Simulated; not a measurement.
**AlGaN2 (superlattice of 4 GaN and 4 AlN bilayers): relaxing cell and atoms and phonons**

The task, for AlGaN2 (superlattice of 4 GaN and 4 AlN bilayers): 2 runs in a chain (relaxing cell and atoms and phonons).

Method: DFT PBE, scalar-relativistic, plane waves, PAW.

## Step 1: The system as given

Symmetry: P3m1, No. 156, trigonal system. The conventional cell has a = 3.150 Å, b = 3.150 Å, c = 20.320 Å, α = 90.00°, β = 90.00°, γ = 120.00°. Al (site symmetry 3m) has 4 N at 1.90 to 1.93 Å as nearest neighbours. Al (site symmetry 3m) has 4 N at 1.90 to 1.91 Å as nearest neighbours. Around Ga (site symmetry 3m) lie 4 N at 1.91 to 1.95 Å. Ga (site symmetry 3m) is surrounded by 4 N at 1.93 to 1.95 Å. Only part of the 16 independent sites is listed.

Structure file:

```
CELL_PARAMETERS angstrom
3.15000 0.00000 0.00000
-1.57500 2.72798 0.00000
0.00000 0.00000 20.32000
ATOMIC_POSITIONS crystal
Al 0.33333 0.66667 0.50984
Al 0.66667 0.33333 0.63238
Al 0.33333 0.66667 0.75492
Al 0.66667 0.33333 0.87746
Ga 0.33333 0.66667 0.00000
Ga 0.66667 0.33333 0.12746
Ga 0.33333 0.66667 0.25492
Ga 0.66667 0.33333 0.38238
N 0.33333 0.66667 0.09596
N 0.66667 0.33333 0.22343
N 0.33333 0.66667 0.35089
N 0.66667 0.33333 0.47835
N 0.33333 0.66667 0.60335
N 0.66667 0.33333 0.72589
N 0.33333 0.66667 0.84843
N 0.66667 0.33333 0.97096
```

## Step 2: Relaxing cell and atoms: AlGaN2 (superlattice of 4 GaN and 4 AlN bilayers), no spin

input.yaml reads:

```yaml
crystal:
  lattice:
    - [3.15, 0.0, 0.0]
    - [-1.575, 2.7279800219, 0.0]
    - [0.0, 0.0, 20.32]
  atoms:
    - { symbol: Al, position: [0.3333333333, 0.6666666667, 0.50984252] }
    - { symbol: Al, position: [0.6666666667, 0.3333333333, 0.63238189] }
    - { symbol: Al, position: [0.3333333333, 0.6666666667, 0.75492126] }
    - { symbol: Al, position: [0.6666666667, 0.3333333333, 0.87746063] }
    - { symbol: Ga, position: [0.3333333333, 0.6666666667, 0.0] }
    - { symbol: Ga, position: [0.6666666667, 0.3333333333, 0.12746063] }
    - { symbol: Ga, position: [0.3333333333, 0.6666666667, 0.25492126] }
    - { symbol: Ga, position: [0.6666666667, 0.3333333333, 0.38238189] }
    - { symbol: "N", position: [0.3333333333, 0.6666666667, 0.09596457] }
    - { symbol: "N", position: [0.6666666667, 0.3333333333, 0.2234252] }
    - { symbol: "N", position: [0.3333333333, 0.6666666667, 0.35088583] }
    - { symbol: "N", position: [0.6666666667, 0.3333333333, 0.47834646] }
    - { symbol: "N", position: [0.3333333333, 0.6666666667, 0.60334646] }
    - { symbol: "N", position: [0.6666666667, 0.3333333333, 0.72588583] }
    - { symbol: "N", position: [0.3333333333, 0.6666666667, 0.8484252] }
    - { symbol: "N", position: [0.6666666667, 0.3333333333, 0.97096457] }
scf:
  occupations: { method: fixed }
output:
  forces: true
  stress: true
  eigenvalues: true
hamiltonian:
  xc: pbe
kpoints:
  mp_grid: { grid: [8, 8, 2] }
relax:
  f_tol: 0.002
  max_steps: 60
  cell: { stress_tol: 0.03 }
```

Launch:

```console
$ dft run input.yaml --threads 4 --pin off --max-ram 12288MiB --backend cpu --events-out ev --progress --plain --runs-dir out
```

Output:

```text
Warning: RAYON_NUM_THREADS=4 ignored (pool sized by the plan → 4); use --threads N
Engine: dft, x86_64-unknown-linux-gnu
Pseudopotentials: kind: paw
Pseudopotential: Al, paw, valence charge 3, recommended cutoff 420 eV (normal), Al.paw
Pseudopotential: Ga, paw, valence charge 13, recommended cutoff 420 eV (normal), Ga.paw
Pseudopotential: N, paw, valence charge 5, recommended cutoff 420 eV (normal), N.paw
Functional definition: PBE
  parameter kappa = 0.804
  parameter beta = 0.06672455060314922
  exchange = pbe_x(kappa = kappa, mu = beta*pi^2/3)
  correlation = pbe_c(beta = beta)
Crystal: 16 atoms, lattice volume = 174.613 Å³
Basis set: ecut = 420 eV, 3367 PW (Γ), exchange–correlation on 48×48×288 points (8 copies of the dense FFT grid, shifted against one another)
Bands: 68, of which v1, the nominal top of the filled ones, is band 52 counted from 1 (51 counted from 0)
Symmetry: 6 space group operations
Space group: P3m1 (ITA 156), of the structure as read, at distance tolerance 5.6e-5 Å
k-points: 20 of 128 (time reversal used)
Non-local potential: Al, projectors of the file, l = 0: 2, l = 1: 2, l = 2: 1
Non-local potential: Ga, projectors of the file, l = 0: 2, l = 1: 2, l = 2: 3, l = 3: 1
Non-local potential: N, projectors of the file, l = 0: 2, l = 1: 2, l = 2: 1
PAW form: soft (Blöchl's): semilocal exchange-correlation on the pseudo side does not see the compensation charge
PAW one-centre angular grid: Al, 110 points (default); XC on 64 Gauss nodes
PAW one-centre angular grid: Ga, 590 points (default); XC on 64 Gauss nodes
PAW one-centre angular grid: N, 110 points (default); XC on 64 Gauss nodes
Initial density: superposition of atomic densities (neutral atoms: chi_scale 0, normalization atom), corrected by the library's trained network
Initial wavefunctions: pseudopotential atomic-orbital guess
Functional: x = pbe(κ = 0.804, μ = 0.2195149727645171), c = pbe(β = 0.06672455060314922)
SCF iter   1: F=—  HF=-20368.431571 eV  |F-HF|=—  |Δ(HF+E_count)|=         —  Δρ=1.36e-3  dr2=3.52e-2  ethr=1.77e-3  ⟨swp⟩=4.7  Hψ=4642  notcnv=0  defer=252
preconditioner: auto → Resta (q_TF=auto, 2.503 Å⁻¹)  ε∞=4.3  [insulator: Δε(μ)=2.566 eV  Ē_g=15.686 eV  n_scr=58 (ndim 8)  ℏωp=28.7 eV  f_vac=0.000  ε∞_Penn≈4.3]
SCF iter   2: F=—  HF=-20368.426076 eV  |F-HF|=—  |Δ(HF+E_count)|=   5.49e-3  Δρ=9.35e-4  dr2=6.27e-3  ethr=3.38e-5  ⟨swp⟩=2.1  Hψ=1829  notcnv=0  defer=280
SCF iter   3: F=—  HF=-20368.425095 eV  |F-HF|=—  |Δ(HF+E_count)|=   9.82e-4  Δρ=4.90e-4  dr2=5.54e-4  ethr=6.02e-6  ⟨swp⟩=2.4  Hψ=1515  notcnv=0  defer=280
SCF iter   4: F=—  HF=-20368.425007 eV  |F-HF|=—  |Δ(HF+E_count)|=   8.71e-5  Δρ=2.14e-4  dr2=7.61e-5  ethr=5.33e-7  ⟨swp⟩=2.0  Hψ=2132  notcnv=0  defer=270
SCF iter   5: F=—  HF=-20368.425149 eV  |F-HF|=—  |Δ(HF+E_count)|=   1.42e-4  Δρ=6.73e-5  dr2=7.18e-6  ethr=7.32e-8  ⟨swp⟩=2.0  Hψ=2344  notcnv=0  defer=219
SCF iter   6: F=—  HF=-20368.425147 eV  |F-HF|=—  |Δ(HF+E_count)|=   2.01e-6  Δρ=2.64e-5  dr2=8.48e-7  ethr=6.91e-9  ⟨swp⟩=2.0  Hψ=2205  notcnv=0  defer=219
SCF iter   7: F=—  HF=-20368.425148 eV  |F-HF|=—  |Δ(HF+E_count)|=   4.03e-7  Δρ=9.66e-6  dr2=1.44e-7  ethr=8.16e-10  ⟨swp⟩=2.0  Hψ=2202  notcnv=0  defer=219
SCF iter   8: F=-20368.425148 eV  HF=-20368.425148 eV  |F-HF|=1.11e-9  |Δ(HF+E_count)|=   6.07e-9  Δρ=2.70e-6  dr2=1.28e-8  ethr=9.62e-11  ⟨swp⟩=13.7  Hψ=7687  notcnv=0
SCF 1 converged in 8 iterations: F = -20368.425148 eV  dr2 = 1.28e-8
relax step   1: F+E_penalty+E_count = -20368.42514788 eV  Δ(F+E_penalty+E_count) = +0.000e0 eV  max|allowed force component| = 1.063e0 eV/Å  Δτ_max = 0.0000 Å  P = +5.117 GPa  Ω = 174.613 Å³  (8 SCF iters, dr2 threshold 1.00e-7 eV, accepted)
[... from here on, the SCF cycles and remarks between the steps are left out ...]
relax step   2: F+E_penalty+E_count = -20368.54749809 eV  Δ(F+E_penalty+E_count) = -1.224e-1 eV  max|allowed force component| = 3.098e-1 eV/Å  Δτ_max = 0.0552 Å  P = +2.004 GPa  Ω = 177.209 Å³  energy of the carried Pulay correction = -8.162e-3 eV  (7 SCF iters, dr2 threshold 1.60e-6 eV, accepted)
relax step   3: F+E_penalty+E_count = -20368.55780298 eV  Δ(F+E_penalty+E_count) = -1.030e-2 eV  max|allowed force component| = 3.650e-2 eV/Å  Δτ_max = 0.0180 Å  P = +0.209 GPa  Ω = 178.852 Å³  energy of the carried Pulay correction = -1.326e-2 eV  (6 SCF iters, dr2 threshold 1.60e-6 eV, accepted)
relax step   4: F+E_penalty+E_count = -20368.55740609 eV  Δ(F+E_penalty+E_count) = +3.969e-4 eV  max|allowed force component| = 7.552e-3 eV/Å  Δτ_max = 0.0017 Å  P = -0.005 GPa  Ω = 179.057 Å³  energy of the carried Pulay correction = -1.390e-2 eV  (6 SCF iters, dr2 threshold 1.13e-7 eV, accepted)
relax step   5: F+E_penalty+E_count = -20368.55743508 eV  Δ(F+E_penalty+E_count) = -2.899e-5 eV  max|allowed force component| = 1.977e-3 eV/Å  Δτ_max = 0.0004 Å  P = +0.001 GPa  Ω = 179.051 Å³  energy of the carried Pulay correction = -1.388e-2 eV  (5 SCF iters, dr2 threshold 3.56e-9 eV, accepted)
relax step   6: F+E_penalty+E_count = -20368.57337254 eV  Δ(F+E_penalty+E_count) = -1.594e-2 eV  max|allowed force component| = 2.184e-3 eV/Å  Δτ_max = 0.0000 Å  P = +0.133 GPa  Ω = 179.051 Å³  stress off target by 1.58e-1 GPa  SCF on the basis re-selected at this cell (its energy is not comparable with the rows above)  (7 SCF iters)
relax step   7: F+E_penalty+E_count = -20368.57296682 eV  Δ(F+E_penalty+E_count) = +4.057e-4 eV  max|allowed force component| = 2.014e-3 eV/Å  Δτ_max = 0.0003 Å  P = -0.020 GPa  Ω = 179.200 Å³  energy of the carried Pulay correction = -4.583e-4 eV  (4 SCF iters, dr2 threshold 6.22e-8 eV, accepted)
relax step   8: F+E_penalty+E_count = -20368.57302935 eV  Δ(F+E_penalty+E_count) = -6.252e-5 eV  max|allowed force component| = 3.780e-4 eV/Å  Δτ_max = 0.0003 Å  P = -0.001 GPa  Ω = 179.181 Å³  energy of the carried Pulay correction = -3.983e-4 eV  (5 SCF iters, dr2 threshold 3.33e-9 eV, accepted)
relax step   9: F+E_penalty+E_count = -20368.57345686 eV  Δ(F+E_penalty+E_count) = -4.275e-4 eV  max|allowed force component| = 3.773e-4 eV/Å  Δτ_max = 0.0000 Å  P = +0.001 GPa  Ω = 179.181 Å³  stress off target by 4.05e-3 GPa  SCF on the basis re-selected at this cell (its energy is not comparable with the rows above)  (6 SCF iters)
basis re-selected at this cell: Δ(F+E_penalty+E_count) = -4.275e-4 eV, ΔP = +0.002 GPa vs the last step (what re-selecting the basis moved, of the pressure what is left beyond the Pulay correction that the steps carried, after the strain that the cell walked since its last selection, with what the two solves' SCF thresholds leave and, on support functions, any second-order correction that the steps lacked; it is no measure of the basis error at this ecutwfc). This SCF's stress stands 4.05e-3 GPa from its target on what of the cell is left free (relax.cell.stress_tol is 3.00e-2 GPa) and its largest allowed force component is 3.77e-4 eV/Å (relax.f_tol is 2.00e-3 eV/Å): within both
SCF converged after 6 iterations
Free energy (F): -20368.573457 eV
Harris-Foulkes:  -20368.573457 eV  (|F-HF|=1.46e-11)
Internal energy: -20368.573457 eV  (E = F + TS)
E sigma→0 (E₀):  -20368.573457 eV
Fermi energy:    8.474491 eV
--- Per-component energies (eV) ---
  E_band       = -20.152524
  E_kinetic    = 1618.593922
  E_local      = -21763.809576  (includes V_loc(G=0)·N_el)
  E_nonlocal   = 2117.870473
  E_hartree    = 10407.325810
  E_xc         = -920.228741
  E_vxc        = -965.422241  (∫ρ·V_xc dr)
  E_paw        = -10861.259380  (= ΣΔE_a)
  E_vpaw       = -1842.037281  (= ΣTr[D̂ρ^β])
  E_aug_tail   = 0.000650  (compensation charges beyond the density's cutoff)
  E_ewald      = -967.066615
  E_smearing   = -0.000000  (= −TS)
  E_closure    = 0.000000  (closes the sum)
  Σ components = -20368.573457   (vs F -20368.573457, Δ=0.00e0)
--- Forces (eV/Å), atoms counted from 1 ---
  atom   1  Al    -0.00000000    -0.00000000     0.00038475
  atom   2  Al     0.00000000     0.00000000     0.00020720
  atom   3  Al    -0.00000000    -0.00000000     0.00006615
  atom   4  Al     0.00000000     0.00000000    -0.00010792
  atom   5  Ga    -0.00000000    -0.00000000     0.00009649
  atom   6  Ga     0.00000000     0.00000000    -0.00009927
  atom   7  Ga    -0.00000000    -0.00000000    -0.00023922
  atom   8  Ga     0.00000000     0.00000000    -0.00034983
  atom   9  N     -0.00000000    -0.00000000     0.00017761
  atom  10  N      0.00000000     0.00000000     0.00021541
  atom  11  N     -0.00000000    -0.00000000     0.00013569
  atom  12  N     -0.00000000     0.00000000    -0.00019007
  atom  13  N      0.00000000     0.00000000    -0.00005696
  atom  14  N     -0.00000000    -0.00000000    -0.00007499
  atom  15  N      0.00000000    -0.00000000    -0.00008045
  atom  16  N      0.00000000     0.00000000     0.00003431
  max |Σ_I F_I| component: 1.19e-4 eV/Å
--- Stress (GPa, compression-positive) ---
        0.000202      -0.000000       0.000000
       -0.000000       0.000202      -0.000000
        0.000000      -0.000000       0.004050
  P = ⅓ Tr σ = 0.0015 GPa (0.015 kbar)
--- Band table (eV; the first three rows and the last of 20) ---
  k-point 0: bands = ["-7.4054", "-7.1204", "-6.9907", "-6.7530", "-6.6311", "-6.4024", "-5.8819", "-5.2750", "-5.1402", "-5.1402", "-5.0228", "-5.0228", "-4.9671", "-4.9083", "-4.9083", "-4.8828", "-4.8828", "-4.7934", "-4.7934", "-4.7544", "-4.7544", "-4.6726", "-4.6393", "-4.6393", "-4.5327", "-4.5327", "-4.2448", "-3.7048", "1.6459", "2.6293", "2.7951", "4.6012", "4.6629", "6.7825", "6.8079", "6.9302", "6.9302", "7.1563", "7.1563", "7.3610", "7.3610", "7.5943", "7.5943", "7.6606", "7.6606", "7.9369", "7.9369", "8.1862", "8.2083", "8.2083", "8.4745", "8.4745", "10.7555", "11.9127", "12.2582", "12.8663", "13.0306", "13.5003", "13.9663", "14.1329", "16.9678", "17.0933", "17.3287", "17.7188", "18.1170", "18.3875", "18.4970", "18.4970"]
[... 3 lines left out ...]
--- Relaxed structure (7 steps of the walk, 7 accepted, 2 SCFs on fresh bases) ---
  F+E_penalty+E_count = -20368.57345686 eV   max|allowed force component| = 3.773e-4 eV/Å   (the final SCF, on the basis selected at the relaxed cell)
  cell:  # Å, volume = 179.1806 Å³
    - [3.173881908136587, 1.767616286578072e-18, 6.8742433893055975e-34]
    - [-1.5869409540682935, 2.7486623610581122, -1.9965277548119538e-33]
    - [4.434432560991331e-33, -1.2311385136436456e-32, 20.538981987263547]
  atoms:
    - { symbol: Al, position: [0.33333333333333326, 0.6666666666666666, 0.5100159018439301] }
    - { symbol: Al, position: [0.6666666666666665, 0.3333333333333333, 0.6316045253385978] }
    - { symbol: Al, position: [0.33333333333333326, 0.6666666666666666, 0.7531186757304286] }
    - { symbol: Al, position: [0.6666666666666665, 0.3333333333333333, 0.8745387998564511] }
    - { symbol: Ga, position: [0.33333333333333326, 0.6666666666666666, -1.671247809983656e-5] }
    - { symbol: Ga, position: [0.6666666666666665, 0.3333333333333333, 0.1282966718899155] }
    - { symbol: Ga, position: [0.33333333333333326, 0.6666666666666666, 0.2566670130085711] }
    - { symbol: Ga, position: [0.6666666666666665, 0.3333333333333333, 0.3851886395094462] }
    - { symbol: N, position: [0.33333333333333326, 0.6666666666666666, 0.09636278112833967] }
    - { symbol: N, position: [0.6666666666666665, 0.3333333333333333, 0.22473011582574254] }
    - { symbol: N, position: [0.33333333333333326, 0.6666666666666666, 0.35309771263839956] }
    - { symbol: N, position: [0.6666666666666665, 0.3333333333333333, 0.4819180297756193] }
    - { symbol: N, position: [0.33333333333333326, 0.6666666666666666, 0.6030059063219213] }
    - { symbol: N, position: [0.6666666666666665, 0.3333333333333333, 0.7245239468577067] }
    - { symbol: N, position: [0.33333333333333326, 0.6666666666666666, 0.8460413068341152] }
    - { symbol: N, position: [0.6666666666666665, 0.3333333333333333, 0.9675208859189152] }
```

Wall time 27 s (4 threads of Intel Xeon 6975P-C (Granite Rapids), shared host); peak memory 0.75 GiB.

The steps of the relaxation:

```
step  energy from step 1 (eV/cell)  largest force component (eV/Å)  pressure (GPa)  volume (Å³)
   1                        0.0000                          1.0633            5.12       174.61
   2                       -0.1224                          0.3098            2.00       177.21
   3                       -0.1327                          0.0365            0.21       178.85
   4                       -0.1323                          0.0076           -0.01       179.06
   5                       -0.1323                          0.0020            0.00       179.05
   6                       -0.1482                          0.0022            0.13       179.05
   7                       -0.1478                          0.0020           -0.02       179.20
   8                       -0.1479                          0.0004            0.00       179.18
   9                       -0.1483                          0.0004            0.00       179.18
```

Step 1 is the start. Steps 6, 9 each repeat the geometry before them on a plane-wave basis chosen anew, so the energy can jump there without any move.

|  | before | after | change |
| --- | --- | --- | --- |
| a (Å) | 3.150 | 3.174 | +0.8 % |
| b (Å) | 3.150 | 3.174 | +0.8 % |
| c (Å) | 20.320 | 20.539 | +1.1 % |
| volume (Å³/atom) | 10.91 | 11.20 | +2.6 % |
| shortest distance (Å) | 1.900 | 1.908 | +0.4 % |
| space group (0.01 Å) | P3m1 | P3m1 | same |

Forces and stress were held to the start's 6 operations: a distortion of lower symmetry was not tested.

(Continued in part 2 of 2.)
